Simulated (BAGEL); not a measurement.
**triplet CaO at 5 levels**

We compute a comparison of 5 runs (UHF/3-21G, ROHF/6-31G*, ROHF/def2-TZVPP, CASPT2(8,8)/6-31G*, CASPT2(8,8)/def2-TZVPP) of triplet CaO. 

Program for the calculation: BAGEL 1.2.2.

## 1. The structure to begin with

The species is CaO (2 atoms), typed as a triplet with charge 0. As SMILES of the parent species, `[O]=[Ca]`. Geometry: a GFN2-xTB relaxation, a rough one for these elements and not checked as a minimum. That shape belongs to the parent species and isn't relaxed for this state.

Bond lengths: O1–Ca2 1.846 Å.

## 2. The energy at UHF/3-21G (density fitting with qzvpp-jkfit) (run 1)

Contents of calc.json:

```json
{ "bagel" : [

{
  "title" : "molecule",
  "basis" : "3-21g",
  "df_basis" : "qzvpp-jkfit",
  "angstrom" : "true",
  "geometry" : [
    { "atom" : "O", "xyz" : [    0.000000,    0.000000,    0.000000 ] },
    { "atom" : "Ca", "xyz" : [    0.000000,    0.000000,    1.845680 ] }
  ]
},
{
  "title" : "uhf",
  "nopen" : 2
},
{
  "title" : "print",
  "file" : "orbitals.molden",
  "orbitals" : "true"
}

]}
```

The run is started by

```sh
$ BAGEL_NUM_THREADS=1 BAGEL calc.json > calc.out
```

Standard output:

```text
* using 1 threads per process

  ===============================================================
  ===============================================================

  *** Geometry ***

  { "atom" : "O", "xyz" : [      0.000000,      0.000000,      0.000000 ] },
  { "atom" : "Ca", "xyz" : [      0.000000,      0.000000,      3.487830 ] },

  Number of auxiliary basis functions:      237

  Since a DF basis is specified, we compute 2- and 3-index integrals:
    o Being stored without compression. Storage requirement is 0.001 GB

  Number of basis functions:       26
  Number of electrons      :       28

    * METHOD: MOLECULE                             0.03

  *** Open-shell HF ***

  === Nuclear Repulsion ===
    45.8737991999

      * DIIS with orbital gradients will be used.

  === UHF iteration (3-21g) ===
      0       -747.67071001          0.06245610           0.01
      1       -747.75857669          0.03089443           0.00
      2       -747.77488561          0.01439726           0.00
      3       -747.77885624          0.00175694           0.00
      4       -747.77932805          0.00035089           0.01
      5       -747.77934891          0.00004941           0.01
      6       -747.77935025          0.00001673           0.00
      7       -747.77935059          0.00000320           0.00
      8       -747.77935061          0.00000136           0.01
      9       -747.77935062          0.00000058           0.01
     10       -747.77935062          0.00000016           0.01
     11       -747.77935062          0.00000006           0.00
     12       -747.77935062          0.00000002           0.01
     13       -747.77935062          0.00000000           0.00
    * SCF iteration converged.

    * S^2 (UHF) is 2.0020

    * Permanent dipole moment:
           (   -0.000000,    -0.000000,    -0.902430) a.u.

    * METHOD: UHF                                  0.11

    * METHOD: PRINT                                0.00

  ===============================================================
```

Wall time 0.36 s (1 thread of Intel Xeon Platinum 8488C (Sapphire Rapids), shared host).

## 3. A single-point energy at ROHF/6-31G(d) (density fitting with qzvpp-jkfit, spherical functions) (run 2)

Contents of job.json:

```json
{ "bagel": [

{
  "title": "molecule",
  "basis": "6-31gs.json",
  "df_basis": "qzvpp-jkfit",
  "angstrom": true,
  "geometry": [
    { "atom": "O", "xyz": [    0.000000,    0.000000,    0.000000 ] },
    { "atom": "Ca", "xyz": [    0.000000,    0.000000,    1.845680 ] }
  ]
},
{
  "title": "rohf",
  "nopen": 2
},
{
  "title": "print",
  "file": "orbitals.molden",
  "orbitals": true
}

]}
```

The basis set 6-31G* is read from a file made from the Basis Set Exchange's data (not shown).

The run is started by

```sh
$ BAGEL_NUM_THREADS=1 BAGEL job.json > job.out
```

Standard output:

```text
* using 1 threads per process

  ===============================================================
  ===============================================================

  *** Geometry ***

  { "atom" : "O", "xyz" : [      0.000000,      0.000000,      0.000000 ] },
  { "atom" : "Ca", "xyz" : [      0.000000,      0.000000,      3.487830 ] },

  Number of auxiliary basis functions:      237

  Since a DF basis is specified, we compute 2- and 3-index integrals:
    o Being stored without compression. Storage requirement is 0.004 GB

  Number of basis functions:       46
  Number of electrons      :       28

    * METHOD: MOLECULE                             0.05

  *** Open-shell HF ***

  === Nuclear Repulsion ===
    45.8737991999

      * DIIS with orbital gradients will be used.

  === ROHF iteration (6-31gs.json) ===
      0       -751.39003140          0.04850859           0.02
      1       -751.48243817          0.03414010           0.02
      2       -751.51827615          0.01969643           0.02
      3       -751.53735766          0.00108999           0.02
      4       -751.53785357          0.00052414           0.02
      5       -751.53804850          0.00020480           0.02
[... 8 lines of this table left out ...]
     14       -751.53809247          0.00000001           0.01
     15       -751.53809247          0.00000001           0.01
    * SCF iteration converged.

    * S^2 (ROHF) is 2.0000

    * Permanent dipole moment:
           (   -0.000000,    -0.000000,    -0.633389) a.u.

    * METHOD: ROHF                                 0.32

    * METHOD: PRINT                                0.00

  ===============================================================
```

Wall time 0.58 s (1 thread of Intel Xeon Platinum 8488C (Sapphire Rapids), shared host).

## 4. The energy at ROHF/def2-TZVPP (density fitting with qzvpp-jkfit) (run 3)

Contents of calc.json:

```json
{ "bagel" : [

{
  "title" : "molecule",
  "basis" : "tzvpp",
  "df_basis" : "qzvpp-jkfit",
  "angstrom" : "true",
  "geometry" : [
    { "atom" : "O", "xyz" : [       0.000000,       0.000000,       0.000000 ] },
    { "atom" : "Ca", "xyz" : [       0.000000,       0.000000,       1.845680 ] }
  ]
},

{
  "title" : "rohf",
  "nopen" : 2
},

{
  "title" : "print",
  "file" : "orbitals.molden",
  "orbitals" : "true"
}

]}
```

The run is started by

```sh
$ BAGEL_NUM_THREADS=1 BAGEL calc.json > calc.out
```

Standard output:

```text
* using 1 threads per process

  ===============================================================
  ===============================================================

  *** Geometry ***

  { "atom" : "O", "xyz" : [      0.000000,      0.000000,      0.000000 ] },
  { "atom" : "Ca", "xyz" : [      0.000000,      0.000000,      3.487830 ] },

  Number of auxiliary basis functions:      237

  Since a DF basis is specified, we compute 2- and 3-index integrals:
    o Being stored without compression. Storage requirement is 0.009 GB

  Number of basis functions:       67
  Number of electrons      :       28

    * METHOD: MOLECULE                             0.05

  *** Open-shell HF ***

  === Nuclear Repulsion ===
    45.8737991999

      * DIIS with orbital gradients will be used.

  === ROHF iteration (tzvpp) ===
      0       -751.42602830          0.05175801           0.02
      1       -751.52871330          0.03717170           0.03
      2       -751.57786335          0.02306785           0.02
      3       -751.60800177          0.00102224           0.03
      4       -751.60859462          0.00046430           0.03
      5       -751.60882307          0.00020286           0.03
[... 9 lines of this table left out ...]
     15       -751.60889985          0.00000002           0.03
     16       -751.60889985          0.00000001           0.03
    * SCF iteration converged.

    * S^2 (ROHF) is 2.0000

    * Permanent dipole moment:
           (   -0.000000,    -0.000000,    -0.648866) a.u.

    * METHOD: ROHF                                 0.52

    * METHOD: PRINT                                0.01

  ===============================================================
```

It took 0.78 s on 1 thread of Intel Xeon Platinum 8488C (Sapphire Rapids), shared host.

Run 4 isn't shown in full; the table further down has it.

## 5. The energy at CASPT2(8,8)/def2-TZVPP (density fitting with qzvpp-jkfit) (run 5)

Contents of input.json:

```json
{ "bagel" : [

{
  "title" : "molecule",
  "basis" : "tzvpp",
  "df_basis" : "qzvpp-jkfit",
  "angstrom" : true,
  "geometry" : [
    { "atom" : "O", "xyz" : [    0.000000,    0.000000,    0.000000 ] },
    { "atom" : "Ca", "xyz" : [    0.000000,    0.000000,    1.845680 ] }
  ]
},
{ "title" : "hf" },
{ "title" : "casscf", "nstate" : 1, "nact" : 8, "nclosed" : 10, "nspin" : 2, "maxiter" : 200, "natocc" : true },
{ "title" : "print", "file" : "orbitals.molden", "orbitals" : true },
{ "title" : "smith", "method" : "caspt2", "ms" : true, "xms" : true, "sssr" : true, "shift" : 0.0, "ncore" : 6 }

]}
```

The run is started by

```sh
$ BAGEL_NUM_THREADS=1 BAGEL input.json > input.out
```

Standard output:

```text
* using 1 threads per process

  ===============================================================
  ===============================================================

  *** Geometry ***

  { "atom" : "O", "xyz" : [      0.000000,      0.000000,      0.000000 ] },
  { "atom" : "Ca", "xyz" : [      0.000000,      0.000000,      3.487830 ] },

  Number of auxiliary basis functions:      237

  Since a DF basis is specified, we compute 2- and 3-index integrals:
    o Being stored without compression. Storage requirement is 0.009 GB

[... 18 lines left out ...]
    * SCF iteration converged.
[... 1 line left out ...]
    * Permanent dipole moment:
[... 22 lines left out ...]
    * Second-order optimization converged. *
[... 11 lines left out ...]
     * ci vector, state   0, <S^2> = 2.0000
[... 19 lines left out ...]
    * Zeroth order energy : state  0       -4.4651893701

    * CASPT2 iteration is performed using redundant basis

      ---- iteration ----

        0    -0.30829354     0.01119256      0.23
        1    -0.31203777     0.00254651      0.17
        2    -0.31235781     0.00056224      0.17
[... 5 lines of this table left out ...]
        8    -0.31237368     0.00000043      0.18

      -------------------

    * CASPT2 energy : state  0     -752.0057690958
        reference weight              0.9266641058

    * METHOD: SMITH                                2.63

  ===============================================================
```

Run time: 14 s. Hardware: 1 thread of Intel Xeon Platinum 8488C (Sapphire Rapids), shared host; peak memory 0.21 GiB.

## 6. Overview of the runs

```csv
run,level,SCF iteration cap,active rule,number of roots,energy (Eh),dipole moment (D),⟨S²⟩,wall time
1,UHF/3-21G (density fitting with qzvpp-jkfit),–,–,–,-747.779351,2.29,2.002,0.36 s
2,"ROHF/6-31G* (density fitting with qzvpp-jkfit, spherical functions)",–,–,–,-751.538092,1.61,2.000,0.58 s
3,ROHF/def2-TZVPP (density fitting with qzvpp-jkfit),–,–,–,-751.608900,1.65,2.000,0.78 s
4,"CASPT2(8,8)/6-31G* (density fitting with qzvpp-jkfit, spherical functions)",200,valence,1,-751.847498,–,–,7.2 s
5,"CASPT2(8,8)/def2-TZVPP (density fitting with qzvpp-jkfit)",200,valence,1,-752.005769,–,–,14 s
```

## 7. Results

| quantity | value |
| --- | --- |
| run 5: total energy | -752.00577 Eh |

Among the runs that give it from their own density at one geometry, the dipole moment runs from 1.61 D (ROHF/6-31G*) to 2.29 D (UHF/3-21G). All runs together took 22 s, the longest 14 s.
